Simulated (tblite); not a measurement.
**singlet CH4ClOSi+ at 3 levels**

We compute a comparison of 3 runs (GFN1-xTB, GFN2-xTB, IPEA1-xTB) of singlet CH4ClOSi+. 

The results are computed with tblite 0.8.0.

32 further runs of the same task are left out: 32 set aside as unsound or not needed.

**1. The structure to begin with**

The species is CH4ClOSi+ (8 atoms), meant as a singlet with charge +1. As SMILES of the parent species, `[CH2][SiH](O)Cl`. The coordinates come from a GFN2-xTB relaxation. This is one conformer, not always the lowest. That shape belongs to the parent species and isn't relaxed for this state.

Bond lengths: C1–Si2 1.849 Å, Si2–O3 1.622 Å, Si2–Cl4 2.038 Å, C1–H5 1.075 Å, C1–H6 1.076 Å, Si2–H7 1.454 Å, O3–H8 0.954 Å. Angles: C1–Si2–O3 112.7°, C1–Si2–Cl4 107.4°, O3–Si2–Cl4 110.1°, C1–Si2–H7 116.3°, O3–Si2–H7 101.1°, Cl4–Si2–H7 109.0°, Si2–C1–H5 122.6°, Si2–C1–H6 122.4°, Si2–O3–H8 123.3°, H5–C1–H6 114.8°.

**2. Energy and forces at GFN1-xTB (run 1)**

The input, molecule.xyz:

```xyz
8

C     -1.147250     0.690140    -0.111630
Si     0.570710     0.013410    -0.206090
O      1.016400    -0.755170     1.150860
Cl     0.636650    -1.266450    -1.790860
H     -1.676940     1.046910    -0.976480
H     -1.653640     0.848480     0.824450
H      1.640440     0.989600    -0.339950
H      0.613620    -1.566920     1.449710
```

The input, job.py:

```python
"""GFN1-xTB energy and gradient with ASE"""
import json
import numpy as np
from ase.io import read
from tblite.ase import TBLite
from ase.units import Hartree
from ase.units import Debye

system = read("molecule.xyz")
start = system.get_positions()

system.calc = TBLite(method="GFN1-xTB", charge=1, accuracy=0.1, spin_polarization=1.0)
print(f"E: {system.get_potential_energy() / Hartree:.6f} Eh")
print(f"Dipole: {np.linalg.norm(system.get_dipole_moment()) / Debye:.4f} D")
for a, q in zip(system, system.get_charges()):
    print(f"{a.symbol}{a.index + 1} {q:+.4f}")
print("Forces (eV/angstrom):")
for a, F in zip(system, system.get_forces()):
    print(f"{a.symbol:<2} {F[0]:11.6f} {F[1]:11.6f} {F[2]:11.6f}")
json.dump(dict(energy=system.get_potential_energy(), forces=system.get_forces().tolist(), dipole=system.get_dipole_moment().tolist(), charges=system.get_charges().tolist(),
               symbols=system.get_chemical_symbols(), start=start.tolist(), final=system.positions.tolist()), open("results.json", "w"))
```

Run with:

```bash
$ python job.py
```

Standard output:

```text
------------------------------------------------------------
  cycle        total energy    energy error   density error
------------------------------------------------------------
      1     -14.50320584048  -1.4612283E+01   3.8446573E-01
      2     -14.62924460077  -1.2603876E-01   2.1356229E-01
      3     -14.60439509167   2.4849509E-02   9.7220952E-02
      4     -14.63697625735  -3.2581166E-02   4.7780350E-02
      5     -14.64027486341  -3.2986061E-03   1.3586805E-02
      6     -14.64001590266   2.5896075E-04   1.5067713E-02
      7     -14.64107307951  -1.0571769E-03   2.1779429E-03
      8     -14.64102906977   4.4009737E-05   3.7055658E-03
      9     -14.64108555953  -5.6489754E-05   1.2059156E-03
     10     -14.64109129011  -5.7305879E-06   3.2905168E-04
     11     -14.64109171093  -4.2081889E-07   7.8775730E-05
     12     -14.64109172135  -1.0422417E-08   6.7790925E-05
     13     -14.64109174183  -2.0475889E-08   8.1593322E-06
     14     -14.64109174213  -3.0155611E-10   5.5369559E-07
------------------------------------------------------------

 total:                                   0.010 sec
E: -14.641092 Eh
Dipole: 3.1221 D
C1 +0.1381
Si2 +0.4786
O3 -0.4779
Cl4 +0.1409
H5 +0.1153
H6 +0.1256
H7 +0.0685
H8 +0.4108
Forces (eV/angstrom):
C     0.190210    0.381139   -0.110112
Si    2.039179   -1.305173   -0.451522
O    -0.952975    0.228455   -0.820954
Cl   -0.327099    0.495015    0.495701
H    -0.367771    0.288724   -0.137657
H    -0.510485   -0.061021    0.192191
H    -0.520232    0.282848    0.039198
H     0.449172   -0.309987    0.793156
```

Wall time 0.77 s (1 thread of Intel Xeon at 2.70GHz, shared host); peak memory 0.09 GiB.

**3. Energy and gradient at GFN2-xTB (run 2)**

The input, script.py:

```python
import json
import numpy as np
from tblite.interface import Calculator

symbols = ["C", "Si", "O", "Cl", "H", "H", "H", "H"]
numbers = np.array([6, 14, 8, 17, 1, 1, 1, 1])
positions = np.array([
    [-1.147250, 0.690140, -0.111630],
    [0.570710, 0.013410, -0.206090],
    [1.016400, -0.755170, 1.150860],
    [0.636650, -1.266450, -1.790860],
    [-1.676940, 1.046910, -0.976480],
    [-1.653640, 0.848480, 0.824450],
    [1.640440, 0.989600, -0.339950],
    [0.613620, -1.566920, 1.449710],
]) / 0.5291772

calculator = Calculator("GFN2-xTB", numbers, positions, charge=1, uhf=0)
calculator.set("verbosity", 0)
calculator.set("accuracy", 0.1)
result = calculator.singlepoint()

print(f"total energy: {result.get('energy'):.8f} Eh")
eps = np.atleast_2d(result.get("orbital-energies")) * 27.211386
occ = np.atleast_2d(result.get("orbital-occupations"))
filled = occ.sum(axis=0) if eps.shape[0] == 1 else occ[0]
homo = np.nonzero(filled > 0.5)[0].max()
print(f"HOMO {eps[0, homo]:.4f} eV")
if homo + 1 < eps.shape[1]:
    print(f"LUMO {eps[0, homo + 1]:.4f} eV, gap {eps[0, homo + 1] - eps[0, homo]:.4f} eV")
mu = result.get("dipole") * 2.541746
print(f"|mu|: {np.linalg.norm(mu):.4f} D, components " + " ".join(f"{c:.4f}" for c in mu))
q = result.get("charges")
g = result.get("gradient")
print("atom     charge      dE/dx        dE/dy        dE/dz   (Eh/bohr)")
for i, s in enumerate(symbols):
    print(f"{s:<2}{i + 1:<3} {q[i]:9.4f} {g[i, 0]:12.7f} {g[i, 1]:12.7f} {g[i, 2]:12.7f}")
print(f"gradient norm {np.linalg.norm(g):.6f} Eh/bohr")
out = {k: np.asarray(result.get(k)).tolist() for k in ("energy", "gradient", "charges", "dipole", "orbital-energies", "orbital-occupations")}
out.update(symbols=symbols, positions=(positions * 0.529177210903).tolist())
json.dump(out, open("results.json", "w"))
```

Run with:

```bash
$ python script.py
```

Standard output:

```text
total energy: -14.03375939 Eh
HOMO -17.0353 eV
LUMO -16.8317 eV, gap 0.2036 eV
|mu|: 1.9161 D, components -1.1814 0.1669 -1.4993
atom     charge      dE/dx        dE/dy        dE/dz   (Eh/bohr)
C 1     -0.0470    0.0006244   -0.0071361    0.0019870
Si2      0.5491   -0.0214512    0.0271345   -0.0131062
O 3     -0.3785    0.0077717   -0.0131400    0.0170192
Cl4      0.0011    0.0032650   -0.0017848    0.0008603
H 5      0.1772    0.0031243   -0.0035754    0.0045105
H 6      0.1829    0.0050922    0.0014201   -0.0051404
H 7      0.1438    0.0029320   -0.0080607    0.0003583
H 8      0.3714   -0.0013584    0.0051424   -0.0064886
gradient norm 0.046927 Eh/bohr
```

Wall time 0.19 s (1 thread of Intel Xeon at 2.70GHz, shared host).

**4. Energy and forces at IPEA1-xTB (run 3)**

The input, job.py:

```python
"""IPEA1-xTB energy and gradient"""
import json
import numpy as np
from tblite.interface import Calculator

symbols = ["C", "Si", "O", "Cl", "H", "H", "H", "H"]
numbers = np.array([6, 14, 8, 17, 1, 1, 1, 1])
positions = np.array([  # bohr
    [-2.167988, 1.304176, -0.210950],
    [1.078486, 0.025341, -0.389454],
    [1.920718, -1.427064, 2.174810],
    [1.203094, -2.393244, -3.384235],
    [-3.168957, 1.978373, -1.845280],
    [-3.124927, 1.603395, 1.557985],
    [3.099982, 1.870073, -0.642412],
    [1.159574, -2.961050, 2.739555],
])

tb = Calculator("IPEA1-xTB", numbers, positions, charge=1, uhf=0)
tb.set("verbosity", 0)
tb.set("accuracy", 0.1)
tb.add("spin-polarization", 1.0)
res = tb.singlepoint()

print(f"total energy: {res.get('energy') * 2625.4996:.8f} kJ/mol")
eps = np.atleast_2d(res.get("orbital-energies")) * 27.211386
occ = np.atleast_2d(res.get("orbital-occupations"))
filled = occ.sum(axis=0) if eps.shape[0] == 1 else occ[0]
homo = np.nonzero(filled > 0.5)[0].max()
print("  MO   occupation   energy/eV")
for i in range(max(0, homo - 4), min(eps.shape[1], homo + 5)):
    print(f"{i + 1:4d} {filled[i]:10.4f} {eps[0, i]:12.4f}")
mu = res.get("dipole") * 2.541746
print(f"Dipole moment: {np.linalg.norm(mu):.4f} D, components " + " ".join(f"{c:.4f}" for c in mu))
q = res.get("charges")
g = res.get("gradient")
print("atom     charge      dE/dx        dE/dy        dE/dz   (Eh/bohr)")
for i, s in enumerate(symbols):
    print(f"{s:<2}{i + 1:<3} {q[i]:9.4f} {g[i, 0]:12.7f} {g[i, 1]:12.7f} {g[i, 2]:12.7f}")
print(f"gradient norm {np.linalg.norm(g):.6f} Eh/bohr")
out = {k: np.asarray(res.get(k)).tolist() for k in ("energy", "gradient", "charges", "dipole", "orbital-energies", "orbital-occupations")}
out.update(symbols=symbols, positions=(positions * 0.529177210903).tolist())
json.dump(out, open("results.json", "w"))
```

Run with:

```bash
$ python job.py
```

Standard output:

```text
total energy: -40060.32837437 kJ/mol
  MO   occupation   energy/eV
   8     1.0000     -18.6521
   9     1.0000     -18.0266
  10     1.0000     -17.7020
  11     1.0000     -17.3109
  12     1.0000     -17.2431
  13     0.0000     -16.4063
  14     0.0000     -10.5432
  15     0.0000      -9.8724
  16     0.0000      -8.2993
Dipole moment: 3.8859 D, components -3.4889 1.6917 0.2566
atom     charge      dE/dx        dE/dy        dE/dz   (Eh/bohr)
C 1      0.1172   -0.0060609   -0.0087757    0.0052802
Si2      0.4029   -0.0536862    0.0399482   -0.0070459
O 3     -0.2737    0.0258797   -0.0136571    0.0391347
Cl4      0.0533    0.0079990   -0.0202496   -0.0195459
H 5      0.1628    0.0094107   -0.0046289    0.0029575
H 6      0.1632    0.0104085    0.0014286   -0.0031500
H 7      0.0749    0.0159072    0.0001556    0.0002023
H 8      0.2993   -0.0098580    0.0057790   -0.0178327
gradient norm 0.094095 Eh/bohr
```

It took 0.21 s on 1 thread of Intel Xeon at 2.70GHz, shared host.

**5. The series**

```
run      level  spin polarization  energy (Eh)  largest force (eV/Å)  wall time
  1   GFN1-xTB                  1   -14.641092                 2.463     0.77 s
  2   GFN2-xTB                  –   -14.033759                 1.902     0.19 s
  3  IPEA1-xTB                  1   -15.258173                 3.460     0.21 s
```

**6. Summary of results**

| quantity | value |
| --- | --- |
| run 3: total energy | -15.25817 Eh |
| run 3: HOMO energy | -17.24 eV |
| run 3: LUMO energy | -16.41 eV |
| run 3: HOMO–LUMO gap | 0.84 eV |
| run 3: largest force on an atom | 3.460 eV/Å |

In words: Force-field and semi-empirical energies have zeros of their own, so their totals don't compare. All runs together took 1.2 s, the longest 0.77 s.
